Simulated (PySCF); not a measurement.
# C₅H₄BrN: NMR shieldings, spin-spin couplings, relativistic core levels, part 2 of 2

PySCF 2.14.0. Atoms count from 0.

## Step 7: Spin-spin couplings: PBE0/pcJ-1 Br:dyall-v2z, non-relativistic

What the job is given:

```
{"job": {"kind": "hj", "xc": "PBE0", "basis": {"default": "pcJ-1", "Br": "dyall-v2z"}, "rel": "nr", "atoms": [0]}, "charge": 0, "multiplicity": 1}
Br     1.336944    -1.140551    -0.338950
C     -0.296142    -0.275777     0.091216
C     -0.501963     1.026695    -0.374638
C     -1.707711     1.634390    -0.044272
C     -2.637715     0.930329     0.720904
C     -2.312845    -0.361925     1.123449
N     -1.159261    -0.952807     0.812038
H      0.257586     1.533724    -0.970331
H     -1.918470     2.651646    -0.383241
H     -3.595252     1.373553     1.000400
H     -3.012109    -0.952252     1.725519
```

Method: PBE0/pcJ-1 Br:dyall-v2z indirect spin-spin coupling, non-relativistic, Gaussian nuclei, gas phase.

Standard output:

```text
non-relativistic SCF
coarse grid: 48240 points
cycle   1  E = -2821.2058034233  dE = -2.021e+01  |g| = 2.233e+00  |ddm| = 3.361e+00
cycle   2  E = -2821.1882398399  dE =  1.756e-02  |g| = 9.893e-01  |ddm| = 7.628e-01
cycle   3  E = -2821.2102825688  dE = -2.204e-02  |g| = 5.709e-01  |ddm| = 7.673e-01
cycle   4  E = -2821.2560150049  dE = -4.573e-02  |g| = 1.827e-01  |ddm| = 5.032e-01
cycle   5  E = -2821.2633660877  dE = -7.351e-03  |g| = 2.942e-02  |ddm| = 1.612e-01
cycle   6  E = -2821.2635281084  dE = -1.620e-04  |g| = 1.134e-02  |ddm| = 3.496e-02
cycle   7  E = -2821.2635584958  dE = -3.039e-05  |g| = 2.403e-03  |ddm| = 1.019e-02
cycle   8  E = -2821.2635595941  dE = -1.098e-06  |g| = 6.972e-04  |ddm| = 3.103e-03
final grid: 101600 points
cycle   9  E = -2821.2636054275  dE =  1.999e-07  |g| = 1.193e-03  |ddm| = 2.067e-03
cycle  10  E = -2821.2636044878  dE =  9.396e-07  |g| = 2.252e-03  |ddm| = 3.178e-03
cycle  11  E = -2821.2636057930  dE = -1.305e-06  |g| = 1.814e-04  |ddm| = 2.117e-03
cycle  12  E = -2821.2636058014  dE = -8.383e-09  |g| = 1.983e-05  |ddm| = 1.932e-04
converged SCF energy = -2821.2636058014
two-component SCF
cycle   1  E = -2821.2636058013  dE = -2.821e+03  |FDS-SDF| = 1.983e-05
cycle   2  E = -2821.2636058013  dE = -1.364e-12  |FDS-SDF| = 1.701e-05
converged, E = -2821.2636058013

Indirect spin-spin couplings
  i        j     bonds      J/Hz   K/1e19 T2/J   anisotropy/Hz
  0  79Br   1  13C    1     -165.01     -217.26       243.3
  0  79Br   2  13C    2       12.50       16.46        62.9
  0  79Br   3  13C    3        2.11        2.78        18.6
  0  79Br   4  13C    4        3.66        4.82       -12.6
  0  79Br   5  13C    3        3.62        4.76        36.6
  0  79Br   6  15N    2      -22.86       74.65       -48.3
  0  79Br   7   1H    3       -2.42       -0.80        12.0
  0  79Br   8   1H    4        3.40        1.12         5.9
  0  79Br   9   1H    5        2.40        0.79        -4.8
  0  79Br  10   1H    4       -1.35       -0.45         1.8
```

Wall time 2.6 min (1 thread of Arm Neoverse V2, shared host); peak memory 1.2 GiB.

## Step 8: NMR shieldings: PBE0/pcJ-1 Br:dyall-v2z, spin-free

The job, as its differences from that of step 7:

```diff
@@ -1,2 +1,2 @@
-{"job": {"kind": "hj", "xc": "PBE0", "basis": {"default": "pcJ-1", "Br": "dyall-v2z"}, "rel": "nr", "atoms": [0]}, "charge": 0, "multiplicity": 1}
+{"job": {"kind": "hnmr", "xc": "PBE0", "basis": {"default": "pcJ-1", "Br": "dyall-v2z"}, "rel": "sf"}, "charge": 0, "multiplicity": 1}
 Br     1.336944    -1.140551    -0.338950
```

Level: PBE0/pcJ-1 Br:dyall-v2z GIAO NMR shielding, spin-free X2C, Gaussian nuclei, gas phase.

Standard output:

```text
spin-free SCF
coarse grid: 48240 points
cycle   1  E = -2853.4813348348  dE =  1.098e+00  |g| = 4.149e-01  |ddm| = 3.303e+00
cycle   2  E = -2853.4564197179  dE =  2.492e-02  |g| = 5.138e-01  |ddm| = 7.627e-01
cycle   3  E = -2853.5113352634  dE = -5.492e-02  |g| = 1.084e-01  |ddm| = 4.580e-01
cycle   4  E = -2853.5133861183  dE = -2.051e-03  |g| = 5.818e-02  |ddm| = 1.441e-01
cycle   5  E = -2853.5142453071  dE = -8.592e-04  |g| = 1.298e-02  |ddm| = 5.873e-02
cycle   6  E = -2853.5142828101  dE = -3.750e-05  |g| = 3.490e-03  |ddm| = 1.294e-02
cycle   7  E = -2853.5142849243  dE = -2.114e-06  |g| = 9.426e-04  |ddm| = 3.127e-03
final grid: 101600 points
cycle   8  E = -2853.5144814153  dE =  3.103e-07  |g| = 1.692e-03  |ddm| = 2.546e-03
cycle   9  E = -2853.5144798404  dE =  1.575e-06  |g| = 3.029e-03  |ddm| = 4.235e-03
cycle  10  E = -2853.5144820161  dE = -2.176e-06  |g| = 2.324e-04  |ddm| = 2.869e-03
cycle  11  E = -2853.5144820242  dE = -8.077e-09  |g| = 1.597e-04  |ddm| = 3.472e-04
cycle  12  E = -2853.5144820299  dE = -5.747e-09  |g| = 2.102e-05  |ddm| = 1.339e-04
converged SCF energy = -2853.5144820299
check of the scalar solution
cycle   1  E = -2853.5144820300  dE = -2.854e+03  |FDS-SDF| = 2.102e-05
cycle   2  E = -2853.5144820299  dE =  1.282e-10  |FDS-SDF| = 2.629e-05
converged, E = -2853.5144820299

Field gradients (au) and densities at the nuclei (bohr^-3)
atom        Vxx        Vyy        Vzz        centre      nuclear mean
  0 Br    -3.5481    -4.4519     8.0000      40813.987      40754.234
  1 C      0.1189     0.1652    -0.2841        125.898        125.896
  2 C     -0.0932    -0.1557     0.2489        125.877        125.875
  3 C     -0.1543    -0.2032     0.3575        125.900        125.897
  4 C     -0.1111    -0.1630     0.2741        125.872        125.869
  5 C     -0.0583    -0.2406     0.2989        125.895        125.892
  6 N      0.4202     0.6650    -1.0852        204.690        204.685
  7 H     -0.1363    -0.1603     0.2965          0.470          0.470
  8 H     -0.1382    -0.1555     0.2937          0.473          0.473
  9 H     -0.1372    -0.1601     0.2973          0.472          0.472
 10 H     -0.1330    -0.1535     0.2864          0.476          0.476
without picture change
  0 Br                           8.2727                     66241.451

Core orbital energies (eV)
atom   shell        mean    spread
  0 Br 1s       -13364.837   0.000
  0 Br 2s        -1754.025   0.000
  0 Br 3s         -247.013   0.000
  0 Br 4s          -22.365   0.000
  0 Br 2p        -1545.782   0.106
  0 Br 3p         -180.633   0.366
  0 Br 3d          -70.722   0.397

Shielding tensors (ppm)
atom      isotropic    diamagn.    paramagn.     s11        s22        s33       span
  0 Br     1852.72     3137.88    -1285.16    1272.70    1362.09    2923.36    1650.67
  1 C        15.51      249.04     -233.53     -72.26      35.73      83.07     155.34
  2 C        48.79      254.55     -205.76     -57.80      54.98     149.19     206.99
  3 C        40.20      252.39     -212.19     -73.28      19.57     174.31     247.58
  4 C        56.29      257.85     -201.56     -58.13      50.48     176.51     234.64
  5 C        28.03      249.50     -221.48     -78.98      22.76     140.29     219.27
  6 N       -94.86      328.87     -423.73    -374.02    -165.11     254.55     628.57
  7 H        23.88       30.45       -6.56      19.41      22.68      29.57      10.16
  8 H        23.75       28.88       -5.13      20.53      24.12      26.59       6.06
  9 H        24.22       28.47       -4.25      21.73      24.13      26.81       5.08
 10 H        22.82       27.88       -5.06      18.78      23.57      26.11       7.33
```

Run time: 81 s. Hardware: 1 thread of Arm Neoverse V2, shared host; peak memory 1.4 GiB.

## Step 9: Spin-spin couplings: PBE0/pcJ-1 Br:dyall-v2z, spin-free

The job, as its differences from that of step 8:

```diff
@@ -1,2 +1,2 @@
-{"job": {"kind": "hnmr", "xc": "PBE0", "basis": {"default": "pcJ-1", "Br": "dyall-v2z"}, "rel": "sf"}, "charge": 0, "multiplicity": 1}
+{"job": {"kind": "hj", "xc": "PBE0", "basis": {"default": "pcJ-1", "Br": "dyall-v2z"}, "rel": "sf", "atoms": [0]}, "charge": 0, "multiplicity": 1}
 Br     1.336944    -1.140551    -0.338950
```

With the program's defaults for keys left out, this is: PBE0/pcJ-1 Br:dyall-v2z indirect spin-spin coupling, X2C without spin-orbit coupling, Gaussian nuclei, gas phase.

Standard output:

```text
spin-free SCF
coarse grid: 48240 points
cycle   1  E = -2853.4813348348  dE =  1.098e+00  |g| = 4.149e-01  |ddm| = 3.303e+00
cycle   2  E = -2853.4564197179  dE =  2.492e-02  |g| = 5.138e-01  |ddm| = 7.627e-01
cycle   3  E = -2853.5113352634  dE = -5.492e-02  |g| = 1.084e-01  |ddm| = 4.580e-01
cycle   4  E = -2853.5133861183  dE = -2.051e-03  |g| = 5.818e-02  |ddm| = 1.441e-01
cycle   5  E = -2853.5142453071  dE = -8.592e-04  |g| = 1.298e-02  |ddm| = 5.873e-02
cycle   6  E = -2853.5142828101  dE = -3.750e-05  |g| = 3.490e-03  |ddm| = 1.294e-02
cycle   7  E = -2853.5142849243  dE = -2.114e-06  |g| = 9.426e-04  |ddm| = 3.127e-03
final grid: 101600 points
cycle   8  E = -2853.5144814153  dE =  3.103e-07  |g| = 1.692e-03  |ddm| = 2.546e-03
cycle   9  E = -2853.5144798404  dE =  1.575e-06  |g| = 3.029e-03  |ddm| = 4.235e-03
cycle  10  E = -2853.5144820161  dE = -2.176e-06  |g| = 2.324e-04  |ddm| = 2.869e-03
cycle  11  E = -2853.5144820242  dE = -8.077e-09  |g| = 1.597e-04  |ddm| = 3.472e-04
cycle  12  E = -2853.5144820299  dE = -5.747e-09  |g| = 2.102e-05  |ddm| = 1.339e-04
converged SCF energy = -2853.5144820299
two-component SCF
cycle   1  E = -2853.5144820297  dE = -2.854e+03  |FDS-SDF| = 2.102e-05
cycle   2  E = -2853.5144820296  dE =  9.049e-11  |FDS-SDF| = 2.629e-05
converged, E = -2853.5144820296

Indirect spin-spin couplings
  i        j     bonds      J/Hz   K/1e19 T2/J   anisotropy/Hz
  0  79Br   1  13C    1     -196.79     -259.10       254.1
  0  79Br   2  13C    2       11.12       14.64        67.1
  0  79Br   3  13C    3        1.28        1.69        19.9
  0  79Br   4  13C    4        4.13        5.44       -13.3
  0  79Br   5  13C    3        2.27        2.98        39.1
  0  79Br   6  15N    2      -22.56       73.66       -52.2
  0  79Br   7   1H    3       -3.20       -1.06        13.3
  0  79Br   8   1H    4        3.38        1.12         6.4
  0  79Br   9   1H    5        2.63        0.87        -5.1
  0  79Br  10   1H    4       -1.44       -0.48         1.9
```

It took 3.1 min on 1 thread of Arm Neoverse V2, shared host; peak memory 1.3 GiB.

## Step 10: Relativistic core levels: PBE0/pcJ-1 Br:dyall-v2z, spin-free

The job, as its differences from that of step 9:

```diff
@@ -1,2 +1,2 @@
-{"job": {"kind": "hj", "xc": "PBE0", "basis": {"default": "pcJ-1", "Br": "dyall-v2z"}, "rel": "sf", "atoms": [0]}, "charge": 0, "multiplicity": 1}
+{"job": {"kind": "hxps", "xc": "PBE0", "basis": {"default": "pcJ-1", "Br": "dyall-v2z"}, "rel": "sf", "holes": [[0, "3d"]]}, "charge": 0, "multiplicity": 1}
 Br     1.336944    -1.140551    -0.338950
```

With the program's defaults for keys left out, this is: PBE0/pcJ-1 Br:dyall-v2z core ionisation, delta-SCF with one localised hole, spin-free X2C, Gaussian nuclei, gas phase.

Standard output:

```text
spin-free SCF
coarse grid: 48240 points
cycle   1  E = -2853.4813348348  dE =  1.098e+00  |g| = 4.149e-01  |ddm| = 3.303e+00
cycle   2  E = -2853.4564197179  dE =  2.492e-02  |g| = 5.138e-01  |ddm| = 7.627e-01
cycle   3  E = -2853.5113352634  dE = -5.492e-02  |g| = 1.084e-01  |ddm| = 4.580e-01
cycle   4  E = -2853.5133861183  dE = -2.051e-03  |g| = 5.818e-02  |ddm| = 1.441e-01
cycle   5  E = -2853.5142453071  dE = -8.592e-04  |g| = 1.298e-02  |ddm| = 5.873e-02
cycle   6  E = -2853.5142828101  dE = -3.750e-05  |g| = 3.490e-03  |ddm| = 1.294e-02
cycle   7  E = -2853.5142849243  dE = -2.114e-06  |g| = 9.426e-04  |ddm| = 3.127e-03
final grid: 101600 points
cycle   8  E = -2853.5144814153  dE =  3.103e-07  |g| = 1.692e-03  |ddm| = 2.546e-03
cycle   9  E = -2853.5144798404  dE =  1.575e-06  |g| = 3.029e-03  |ddm| = 4.235e-03
cycle  10  E = -2853.5144820161  dE = -2.176e-06  |g| = 2.324e-04  |ddm| = 2.869e-03
cycle  11  E = -2853.5144820242  dE = -8.077e-09  |g| = 1.597e-04  |ddm| = 3.472e-04
cycle  12  E = -2853.5144820299  dE = -5.747e-09  |g| = 2.102e-05  |ddm| = 1.339e-04
converged SCF energy = -2853.5144820299
two-component SCF
cycle   1  E = -2853.5144820297  dE = -2.854e+03  |FDS-SDF| = 2.102e-05
cycle   2  E = -2853.5144820296  dE =  9.049e-11  |FDS-SDF| = 2.629e-05
converged, E = -2853.5144820296

Field gradients (au) and densities at the nuclei (bohr^-3)
atom        Vxx        Vyy        Vzz        centre      nuclear mean
  0 Br    -3.5481    -4.4519     8.0000      40813.987      40754.234
  1 C      0.1189     0.1652    -0.2841        125.898        125.896
  2 C     -0.0932    -0.1557     0.2489        125.877        125.875
  3 C     -0.1543    -0.2032     0.3575        125.900        125.897
  4 C     -0.1111    -0.1630     0.2741        125.872        125.869
  5 C     -0.0583    -0.2406     0.2989        125.895        125.892
  6 N      0.4202     0.6650    -1.0852        204.690        204.685
  7 H     -0.1363    -0.1603     0.2965          0.470          0.470
  8 H     -0.1382    -0.1555     0.2937          0.473          0.473
  9 H     -0.1372    -0.1601     0.2973          0.472          0.472
 10 H     -0.1330    -0.1535     0.2864          0.476          0.476
without picture change
  0 Br                           8.2727                     66241.451

Core orbital energies (eV)
atom   shell        mean    spread
  0 Br 1s       -13364.837   0.000
  0 Br 2s        -1754.025   0.000
  0 Br 3s         -247.013   0.000
  0 Br 4s          -22.365   0.000
  0 Br 2p1/2     -1545.850   0.000
  0 Br 2p3/2     -1545.747   0.007
  0 Br 3p1/2      -180.870   0.000
  0 Br 3p3/2      -180.514   0.019
  0 Br 3d3/2       -70.874   0.099
  0 Br 3d5/2       -70.621   0.284

hole in 3d5/2 of atom 0
cycle   1  E = -2850.3496107315  dE = -2.850e+03  |FDS-SDF| = 2.212e+00
cycle   2  E = -2850.4570785570  dE = -1.075e-01  |FDS-SDF| = 2.206e+00
cycle   3  E = -2850.7169623514  dE = -2.599e-01  |FDS-SDF| = 1.635e-01
cycle   4  E = -2850.7182241446  dE = -1.262e-03  |FDS-SDF| = 1.177e-01
cycle   5  E = -2850.7212206191  dE = -2.996e-03  |FDS-SDF| = 1.667e-02
cycle   6  E = -2850.7212800493  dE = -5.943e-05  |FDS-SDF| = 6.666e-03
cycle   7  E = -2850.7212921505  dE = -1.210e-05  |FDS-SDF| = 1.807e-03
cycle   8  E = -2850.7212932593  dE = -1.109e-06  |FDS-SDF| = 8.735e-04
cycle   9  E = -2850.7212936059  dE = -3.466e-07  |FDS-SDF| = 3.005e-04
cycle  10  E = -2850.7212936516  dE = -4.570e-08  |FDS-SDF| = 1.636e-04
converged, E = -2850.7212936516

Core binding energies (eV)
atom   line    delta-SCF   -orbital   splitting
  0 Br 3d         75.919      70.72         -
```

Run time: 2 min. Hardware: 1 thread of Arm Neoverse V2, shared host; peak memory 1.5 GiB.

## Step 11: Relativistic core levels: PBE0/pcJ-1 Br:dyall-v2z, non-relativistic

The job, as its differences from that of step 10:

```diff
@@ -1,2 +1,2 @@
-{"job": {"kind": "hxps", "xc": "PBE0", "basis": {"default": "pcJ-1", "Br": "dyall-v2z"}, "rel": "sf", "holes": [[0, "3d"]]}, "charge": 0, "multiplicity": 1}
+{"job": {"kind": "hxps", "xc": "PBE0", "basis": {"default": "pcJ-1", "Br": "dyall-v2z"}, "rel": "nr", "holes": [[0, "3d"]]}, "charge": 0, "multiplicity": 1}
 Br     1.336944    -1.140551    -0.338950
```

Method: PBE0/pcJ-1 Br:dyall-v2z core ionisation, delta-SCF with one localised hole, non-relativistic, Gaussian nuclei, gas phase.

Standard output:

```text
non-relativistic SCF
coarse grid: 48240 points
cycle   1  E = -2821.2058034233  dE = -2.021e+01  |g| = 2.233e+00  |ddm| = 3.361e+00
cycle   2  E = -2821.1882398399  dE =  1.756e-02  |g| = 9.893e-01  |ddm| = 7.628e-01
cycle   3  E = -2821.2102825688  dE = -2.204e-02  |g| = 5.709e-01  |ddm| = 7.673e-01
cycle   4  E = -2821.2560150049  dE = -4.573e-02  |g| = 1.827e-01  |ddm| = 5.032e-01
cycle   5  E = -2821.2633660877  dE = -7.351e-03  |g| = 2.942e-02  |ddm| = 1.612e-01
cycle   6  E = -2821.2635281084  dE = -1.620e-04  |g| = 1.134e-02  |ddm| = 3.496e-02
cycle   7  E = -2821.2635584958  dE = -3.039e-05  |g| = 2.403e-03  |ddm| = 1.019e-02
cycle   8  E = -2821.2635595941  dE = -1.098e-06  |g| = 6.972e-04  |ddm| = 3.103e-03
final grid: 101600 points
cycle   9  E = -2821.2636054275  dE =  1.999e-07  |g| = 1.193e-03  |ddm| = 2.067e-03
cycle  10  E = -2821.2636044878  dE =  9.396e-07  |g| = 2.252e-03  |ddm| = 3.178e-03
cycle  11  E = -2821.2636057930  dE = -1.305e-06  |g| = 1.814e-04  |ddm| = 2.117e-03
cycle  12  E = -2821.2636058014  dE = -8.383e-09  |g| = 1.983e-05  |ddm| = 1.932e-04
converged SCF energy = -2821.2636058014
two-component SCF
cycle   1  E = -2821.2636058013  dE = -2.821e+03  |FDS-SDF| = 1.983e-05
cycle   2  E = -2821.2636058013  dE = -1.364e-12  |FDS-SDF| = 1.701e-05
converged, E = -2821.2636058013

Field gradients (au) and densities at the nuclei (bohr^-3)
atom        Vxx        Vyy        Vzz        centre      nuclear mean
  0 Br    -3.3213    -4.1749     7.4962      29275.624      29251.797
  1 C      0.1173     0.1665    -0.2839        125.323        125.320
  2 C     -0.0934    -0.1565     0.2500        125.305        125.303
  3 C     -0.1546    -0.2034     0.3579        125.327        125.324
  4 C     -0.1116    -0.1635     0.2751        125.299        125.297
  5 C     -0.0590    -0.2407     0.2996        125.322        125.319
  6 N      0.4197     0.6671    -1.0868        203.404        203.397
  7 H     -0.1363    -0.1603     0.2966          0.470          0.470
  8 H     -0.1383    -0.1556     0.2938          0.473          0.473
  9 H     -0.1373    -0.1602     0.2975          0.472          0.472
 10 H     -0.1331    -0.1535     0.2866          0.476          0.476

Core orbital energies (eV)
atom   shell        mean    spread
  0 Br 1s       -13148.318   0.000
  0 Br 2s        -1703.819   0.000
  0 Br 3s         -238.644   0.000
  0 Br 4s          -21.722   0.000
  0 Br 2p1/2     -1534.345   0.000
  0 Br 2p3/2     -1534.243   0.007
  0 Br 3p1/2      -179.111   0.000
  0 Br 3p3/2      -178.758   0.019
  0 Br 3d3/2       -72.547   0.096
  0 Br 3d5/2       -72.300   0.278

hole in 3d5/2 of atom 0
cycle   1  E = -2818.0351917273  dE = -2.818e+03  |FDS-SDF| = 2.215e+00
cycle   2  E = -2818.1465717494  dE = -1.114e-01  |FDS-SDF| = 2.183e+00
cycle   3  E = -2818.4024277210  dE = -2.559e-01  |FDS-SDF| = 1.611e-01
cycle   4  E = -2818.4036302227  dE = -1.203e-03  |FDS-SDF| = 1.175e-01
cycle   5  E = -2818.4066272013  dE = -2.997e-03  |FDS-SDF| = 1.648e-02
cycle   6  E = -2818.4066856722  dE = -5.847e-05  |FDS-SDF| = 6.586e-03
cycle   7  E = -2818.4066975224  dE = -1.185e-05  |FDS-SDF| = 1.794e-03
cycle   8  E = -2818.4066986153  dE = -1.093e-06  |FDS-SDF| = 8.639e-04
cycle   9  E = -2818.4066989567  dE = -3.414e-07  |FDS-SDF| = 2.970e-04
cycle  10  E = -2818.4066990005  dE = -4.381e-08  |FDS-SDF| = 1.614e-04
converged, E = -2818.4066990005

Core binding energies (eV)
atom   line    delta-SCF   -orbital   splitting
  0 Br 3d         77.654      72.40         -
```

Run time: 1.9 min. Hardware: 1 thread of Arm Neoverse V2, shared host; peak memory 1.3 GiB.

## Step 12: Shieldings side by side

| run | Br0 | C1 | C5 | C4 | C3 | N6 | C2 | time |
| --- | --- | --- | --- | --- | --- | --- | --- | --- |
| step 3, PBE0/pcJ-1 Br:dyall-v2z, spin–orbit | 2179.2 | 34.3 | 29.3 | 57.3 | 41.3 | -94.4 | 49.0 | 4.3 min |
| step 6, PBE0/pcJ-1 Br:dyall-v2z, non-relativistic | 1879.5 | 17.0 | 28.0 | 56.3 | 40.2 | -95.1 | 48.5 | 74 s |
| step 8, PBE0/pcJ-1 Br:dyall-v2z, spin-free | 1852.7 | 15.5 | 28.0 | 56.3 | 40.2 | -94.9 | 48.8 | 81 s |

## Step 13: Summary of results

What follows sums up all 2 parts.

| quantity | value |
| --- | --- |
| point group | Cs |
| rotational constants (main isotopes) | 5.90, 1.03, 0.87 GHz |
| energy from spin-orbit coupling (step 3, PBE0/pcJ-1 Br:dyall-v2z, spin–orbit) | -0.0780 Eh |
| shieldings (step 3, PBE0/pcJ-1 Br:dyall-v2z, spin–orbit) | Br0 2179.2, C1 34.3, C2 49.0, C3 41.3, C4 57.3, C5 29.3, N6 -94.4 ppm |
| surface potential, least and greatest | -1.55 V and 1.32 V |
| energy from spin-orbit coupling (step 4, PBE0/pcJ-1 Br:dyall-v2z, spin–orbit) | -0.0780 Eh |
| largest reduced coupling (step 4, PBE0/pcJ-1 Br:dyall-v2z, spin–orbit) | Br0–C1: J = -177.2 Hz, K = -233·10¹⁹ T²/J |
| Br0 3d5/2 binding energy (step 5, PBE0/pcJ-1 Br:dyall-v2z, spin–orbit) | 75.8 eV, 3d3/2 76.8 eV |
| energy from spin-orbit coupling (step 5, PBE0/pcJ-1 Br:dyall-v2z, spin–orbit) | -0.0780 Eh |
| shieldings (step 6, PBE0/pcJ-1 Br:dyall-v2z, non-relativistic) | Br0 1879.5, C1 17.0, C2 48.5, C3 40.2, C4 56.3, C5 28.0, N6 -95.1 ppm |
| largest reduced coupling (step 7, PBE0/pcJ-1 Br:dyall-v2z, non-relativistic) | Br0–C1: J = -165.0 Hz, K = -217·10¹⁹ T²/J |
| shieldings (step 8, PBE0/pcJ-1 Br:dyall-v2z, spin-free) | Br0 1852.7, C1 15.5, C2 48.8, C3 40.2, C4 56.3, C5 28.0, N6 -94.9 ppm |
| largest reduced coupling (step 9, PBE0/pcJ-1 Br:dyall-v2z, spin-free) | Br0–C1: J = -196.8 Hz, K = -259·10¹⁹ T²/J |
| Br0 3d binding energy (step 10, PBE0/pcJ-1 Br:dyall-v2z, spin-free) | 75.9 eV |
| Br0 3d binding energy (step 11, PBE0/pcJ-1 Br:dyall-v2z, non-relativistic) | 77.7 eV |

**Reading.** The optimisation took 8 steps and gained 0.123 eV; among the close pairs (by a distance rule), C2–C3 changed most, from 1.338 to 1.390 Å. In step 3, Br0 has the widest tensor, 1491 ppm. At PBE0/dyall-v2z+pcJ-1, counted by nearest atom on the grid, the HOMO lies on Br0 44 %; C2, C4 about 14 % each, the LUMO on C3 26 %; N6 23 %. Br0 moves most between the runs, by 326 ppm; the labels say what changes from run to run.
